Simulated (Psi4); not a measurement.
# HfN4H8 (SMILES N[Hf](N)(N)N): BHLYP/def2-SVP (core potential)

Aim: the vertical ionisation energy of HfN4H8 at BHLYP/def2-SVP (core potential), from 2 runs. 

The results are computed with Psi4 1.11.

## (1) The molecule

HfN4H8 has 13 atoms, charge 0, and is taken as a singlet. SMILES: `N[Hf](N)(N)N`. The shape is that of a PBE0-D4/def2-TZVP optimisation. This is one conformer, not always the lowest.

Bond lengths: N1–Hf2 2.048 Å, Hf2–N3 2.048 Å, Hf2–N4 2.048 Å, Hf2–N5 2.048 Å, N1–H6 1.010 Å, N1–H7 1.011 Å, N3–H8 1.011 Å, N3–H9 1.010 Å, N4–H10 1.010 Å, N4–H11 1.011 Å, N5–H12 1.010 Å, N5–H13 1.011 Å. Some angles: N1–Hf2–N3 108.5°, N1–Hf2–N4 109.9°, N1–Hf2–N5 109.9°, N3–Hf2–N4 110.0°, N3–Hf2–N5 110.0°, N4–Hf2–N5 108.5°, Hf2–N1–H6 127.0°, Hf2–N1–H7 124.3°, Hf2–N3–H8 124.3°, Hf2–N3–H9 127.0°.

## (2) A single-point energy at BHLYP/def2-SVP (core potential)

job.inp reads:

```
memory 2.2 GB

molecule {
  N     -1.892290     0.539860    -0.567300
  Hf     0.000170    -0.000190     0.000180
  N     -0.092830    -1.827950     0.920030
  N      1.218200    -0.104950    -1.643110
  N      0.766900     1.394050     1.289870
  H     -2.332080     1.439560    -0.439190
  H     -2.571790    -0.096310    -0.961490
  H     -0.819050    -2.103730     1.566890
  H      0.512350    -2.620290     0.761180
  H      0.933270    -0.115740    -2.611560
  H      2.228090    -0.081500    -1.605960
  H      0.882860     1.300200     2.288380
  H      1.166170     2.276990     1.002090
  symmetry c1
  no_reorient
  no_com
}

set globals {
  basis                def2-SVP
  puream               true
  e_convergence        1e-09
  d_convergence        1e-08
  scf_type             pk
  dft_radial_points    99
  dft_spherical_points 590
}

energy_value, wavefunction = energy("bhhlyp", return_wfn=True)
```

The run is started by

```bash
psi4 -n 1 job.inp job.out
```

job.out:

```text
[...]
    !!!  WARNING: ECP capability is in beta. Please check occupations closely.  !!!
[...]
  Running in c1 symmetry.
[...]
  Nuclear repulsion =  208.064739135954824
[...]
  Multiplicity = 1
[...]
  Nalpha       = 24
  Nbeta        = 24
[...]
    Number of basis functions: 128
[...]
   @RKS iter   1:  -270.81703249658068   -7.87447e-01   1.02158e-02 DIIS/ADIIS
[...]
   @RKS iter  11:  -271.57953621938515   -7.38964e-12   3.36497e-09 DIIS
[...]
    Orbital Energies [Eh]
    ---------------------
    Doubly Occupied:
       1A    -14.751633     2A    -14.751574     3A    -14.751553
       4A    -14.751535     5A     -2.607855     6A     -1.392606
       7A     -1.392429     8A     -1.392422     9A     -0.903042
      10A     -0.891085    11A     -0.891077    12A     -0.890746
      13A     -0.524807    14A     -0.521991    15A     -0.518538
      16A     -0.518524    17A     -0.441936    18A     -0.411664
      19A     -0.411113    20A     -0.411086    21A     -0.314820
      22A     -0.299802    23A     -0.288242    24A     -0.288192
[...]
  @RKS Final Energy:  -271.57953621938515
   => Energetics <=
    Nuclear Repulsion Energy =            208.0647391359548237
    One-Electron Energy =                -796.9871825261670892
    Two-Electron Energy =                 336.3999112549518031
    DFT Exchange-Correlation Energy =     -19.0570040841246886
    Empirical Dispersion Energy =           0.0000000000000000
    VV10 Nonlocal Energy =                  0.0000000000000000
    Total Energy =                       -271.5795362193851474
[...]
 Multipole Moments:
 ------------------------------------------------------------------------------------
     Multipole            Electronic (a.u.)      Nuclear  (a.u.)        Total (a.u.)
 ------------------------------------------------------------------------------------
 L = 1.  Multiply by 2.5417464519 to convert [e a0] to [Debye]
 Dipole X            :         -0.0026617            0.0032503            0.0005887
 Dipole Y            :         -0.0100600            0.0075022           -0.0025578
 Dipole Z            :          0.0035020           -0.0020220            0.0014800
 Magnitude           :                                                    0.0030132
[...]
```

It took 20 s on 1 thread of AMD EPYC 9R45 (Zen 5), shared host; peak memory 0.93 GiB.

## (3) The doublet cation at the same level

job.py reads:

```python
import psi4

psi4.set_memory(2200000000)
psi4.set_num_threads(1)
psi4.core.set_output_file('psi4.out', False)

m = psi4.geometry("""
1 2
N     -3.57590985     1.02018755    -1.07204163
Hf     0.00032125    -0.00035905     0.00034015
N     -0.17542328    -3.45432487     1.73860473
N      2.30206437    -0.19832676    -3.10502789
N      1.44923096     2.63437270     2.43750104
H     -4.40699250     2.72037414    -0.82994882
H     -4.85997875    -0.18199952    -1.81695277
H     -1.54778018    -3.97547354     2.96099297
H      0.96820118    -4.95163047     1.43842173
H      1.76362470    -0.21871690    -4.93513316
H      4.21047988    -0.15401268    -3.03482457
H      1.66836361     2.45702191     4.32441147
H      2.20374191     4.30288749     1.89367565
units au
symmetry c1
no_reorient
no_com
""")

options = {'basis': 'def2-SVP', 'reference': 'uks', 'puream': True, 'e_convergence': 1e-09, 'd_convergence': 1e-08, 'scf_type': 'pk', 'dft_radial_points': 99, 'dft_spherical_points': 590, 'maxiter': 100}
psi4.set_options(options)

E, wfn = psi4.energy("BHHLYP", molecule=m, return_wfn=True)
psi4.oeprop(wfn, "DIPOLE", "WIBERG_LOWDIN_INDICES", "QUADRUPOLE", title="BHHLYP")
print('E =', round(E, 9))
for k, v in sorted(psi4.core.scalar_variables().items()):
    print(f'{k:45s} {v:18.10f}')
```

The run is started by

```bash
python job.py
```

psi4.out:

```text
[...]
    !!!  WARNING: ECP capability is in beta. Please check occupations closely.  !!!
[...]
  Running in c1 symmetry.
[...]
  Nuclear repulsion =  208.064739195197006
[...]
  Multiplicity = 2
[...]
  Nalpha       = 24
  Nbeta        = 23
[...]
    Number of basis functions: 128
[...]
   @UKS iter   1:  -270.69074299598020   -6.43232e-01   8.69842e-03 ADIIS/DIIS
[...]
   @UKS iter  25:  -271.26245055418531   -1.55183e-11   6.20807e-09 DIIS
[...]
   @S^2 Observed:                8.010315436E-01
[...]
    Orbital Energies [Eh]
    ---------------------
    Alpha Occupied:
       1A    -15.029488     2A    -15.028983     3A    -14.919821
       4A    -14.919776     5A     -2.807518     6A     -1.596899
       7A     -1.592646     8A     -1.589487     9A     -1.168801
      10A     -1.162511    11A     -1.059378    12A     -1.053729
      13A     -0.773982    14A     -0.769435    15A     -0.686940
      16A     -0.682353    17A     -0.681529    18A     -0.664619
      19A     -0.605129    20A     -0.594900    21A     -0.587649
      22A     -0.572837    23A     -0.473861    24A     -0.452521
    Alpha Virtual:
      25A     -0.139025    26A     -0.131802    27A     -0.119082
[...]
  @UKS Final Energy:  -271.26245055418531
   => Energetics <=
    Nuclear Repulsion Energy =            208.0647391951970064
    One-Electron Energy =                -787.0418348743723982
    Two-Electron Energy =                 326.6012502891962299
    DFT Exchange-Correlation Energy =     -18.8866051642061983
    Empirical Dispersion Energy =           0.0000000000000000
    VV10 Nonlocal Energy =                  0.0000000000000000
    Total Energy =                       -271.2624505541853068
  UHF NO Occupations:
  HONO-2 :   22  A 1.9995130
  HONO-1 :   23  A 1.9757090
[...]
 Multipole Moments:
 ------------------------------------------------------------------------------------
     Multipole            Electronic (a.u.)      Nuclear  (a.u.)        Total (a.u.)
 ------------------------------------------------------------------------------------
 L = 1.  Multiply by 2.5417464519 to convert [e a0] to [Debye]
 Dipole X            :         -1.1718677            0.0032503           -1.1686174
 Dipole Y            :         -0.7636570            0.0075022           -0.7561548
 Dipole Z            :          0.2086941           -0.0020220            0.2066722
 Magnitude           :                                                    1.4071781
 L = 2.  Multiply by 1.3450342976 to convert [e a0^2] to [Debye ang]
 Quadrupole XX       :       -240.0128956          216.3761703          -23.6367253
 Quadrupole XY       :         -5.3665193            5.0361529           -0.3303664
[...]
```

Standard output:

```text
E = -271.262450554
CURRENT ENERGY                                   -271.2624505542
CURRENT REFERENCE ENERGY                         -271.2624505542
DD SOLVATION ENERGY                                 0.0000000000
DFT FUNCTIONAL TOTAL ENERGY                      -271.2624505542
DFT TOTAL ENERGY                                 -271.2624505542
DFT VV10 ENERGY                                     0.0000000000
DFT XC ENERGY                                     -18.8866051642
GRID ELECTRONS ALPHA                               24.0000000238
GRID ELECTRONS BETA                                23.0000001277
GRID ELECTRONS TOTAL                               47.0000001515
NUCLEAR REPULSION ENERGY                          208.0647391952
ONE-ELECTRON ENERGY                              -787.0418348744
PCM POLARIZATION ENERGY                             0.0000000000
PE ENERGY                                           0.0000000000
SCF ITERATION ENERGY                             -271.2624505542
SCF ITERATIONS                                     25.0000000000
SCF TOTAL ENERGY                                 -271.2624505542
TWO-ELECTRON ENERGY                               326.6012502892
XC GRID RADIAL POINTS                              99.0000000000
XC GRID SPHERICAL POINTS                          590.0000000000
XC GRID TOTAL POINTS                           720943.0000000000
```

Run time: 63 s. Hardware: 1 thread of AMD EPYC 9R45 (Zen 5), shared host; peak memory 0.93 GiB.

## (4) Results

At BHLYP/def2-SVP (core potential):

| quantity | value |
| --- | --- |
| singlet HfN4H8: total energy | -271.57954 Eh |
| singlet HfN4H8: dipole moment | 0.01 D |
| singlet HfN4H8: HOMO energy | -7.84 eV |
| singlet HfN4H8: LUMO energy | 0.88 eV |
| singlet HfN4H8: HOMO–LUMO gap | 8.72 eV |
| doublet cation: total energy | -271.26245 Eh |
| doublet cation: HOMO energy (highest over α and β) | -12.30 eV |
| doublet cation: LUMO energy (lowest over α and β) | -9.48 eV |
| doublet cation: ⟨S²⟩ | 0.801 |
| vertical ionisation energy (to the doublet cation) | 8.628 eV |

**Reading.** The vertical ionisation energy comes to 8.63 eV (833 kJ/mol). The negative HOMO energy of the first species, 7.84 eV, lies 0.79 eV below that difference.
